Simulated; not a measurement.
# CH5Ge radical: an energy map over two coordinates

Aim: map the energy of CH₅Ge, SMILES [CH2][GeH3], spin multiplicity 2 over two coordinates, and find its wells, ridges and stiffness.

The runs use an electronic-structure code; UHF-MP2, frozen core/def2-TZVP.

## Step 1: The starting structure

SMILES `[CH2][GeH3]`, 7 atoms, charge 0, spin multiplicity 2.

Atoms are counted from 1 here; the program's logs count them from 0.

Bond lengths: C1–Ge2 1.930 Å, C1–H3 1.103 Å, C1–H4 1.102 Å, Ge2–H5 1.553 Å, Ge2–H6 1.559 Å, Ge2–H7 1.552 Å. Angles: Ge2–C1–H3 121.8°, Ge2–C1–H4 122.0°, H3–C1–H4 116.1°, C1–Ge2–H5 110.3°, C1–Ge2–H6 111.1°, C1–Ge2–H7 110.3°, H5–Ge2–H6 107.4°, H5–Ge2–H7 109.8°, H6–Ge2–H7 107.8°.

Geometry (Å):

```xyz
7
CH5Ge
C    -0.2362   -1.1486    0.1085
Ge    0.1771    0.7254   -0.0951
H    -1.1943   -1.5729   -0.2345
H     0.4518   -1.8476    0.6118
H    -0.4379    1.2737   -1.4117
H    -0.4136    1.5622    1.0799
H     1.7144    0.9399   -0.1045
```

This geometry comes from a loose relaxation at PBE in a small basis, which is not shown.

## Step 3: Plan of the scan

- umbrella angle at C1 (between each of its bonds and their common axis; 90 is planar): 11 values from 66.0 to 114.0 °
- change of the bonds C1–Ge2, C1–H3, C1–H4, all alike: 11 values from −0.150 to 0.231 Å

Nothing else is relaxed (all other coordinates rigid). Energies count from the relaxed molecule at the same level. Points are written as (first, second).

(The set-up runs are not shown.)

## Step 4: The run at (80.4°, −0.112 Å)

File input.yaml:

```yaml
crystal:
  periodic: [false, false, false]
  atoms:
    - { symbol: C, position_ang: [-0.234273, -1.136404, 0.107019] }
    - { symbol: Ge, position_ang: [0.284942, 0.52986, -0.364962] }
    - { symbol: H, position_ang: [-0.986486, -1.545394, -0.348463] }
    - { symbol: H, position_ang: [0.433467, -1.777878, 0.395091] }
    - { symbol: H, position_ang: [-0.315589, 0.895238, -1.721852] }
    - { symbol: H, position_ang: [-0.19069, 1.558799, 0.665035] }
    - { symbol: H, position_ang: [1.80935, 0.591913, -0.444205] }
magnetization:
  spin_polarized: true
  initial_magnetization: 1
basis:
  gaussian: { orbitals: def2-TZVP }
hamiltonian:
  xc: hf
output:
  forces: true
correlation:
  method: mp2
scf:
  omitted_lower_state_checks: [cluster_reference]
```

The run is started by

```sh
dft run input.yaml --threads 1 --pin off --max-ram 2560MiB --backend cpu --events-out ev --progress --plain --runs-dir out
```

The session goes on with these runs: all other points of the grid.

**Question.** What will these runs give? Wanted: lowest point; highest computed point; dipole moment; largest force on an atom.

The runs gave:

| quantity | value |
| --- | --- |
| lowest point | (90.0°, 0.003 Å), 0.08 kJ/mol |
| highest computed point | (66.0°, −0.150 Å), 212 kJ/mol above the lowest |
| dipole moment (D) | 0.02 at (90.0°, 0.155 Å) to 0.97 at (114.0°, −0.150 Å); 0.45 at the lowest point |
| largest force on an atom (eV/Å) | 0.1 at (90.0°, 0.003 Å) to 9.0 at (114.0°, −0.150 Å); 0.1 at the lowest point |
| time for the whole task | 13 min on 1 thread, shared host |

The lowest computed point is at (90.0°, 0.003 Å), 0.08 kJ/mol from the relaxed molecule at the same level. The grid is coarse, so the true minimum lies between grid points and may sit elsewhere than the lowest one. It is the only kind of minimum in the scanned range. The highest computed point, (66.0°, −0.150 Å), lies 212 kJ/mol above the lowest. Round the minimum the two coordinates are nearly uncoupled.

Hardware used for the timed run behind this: one thread of Arm Neoverse V1. The machine was shared with other jobs. The program was a development build.
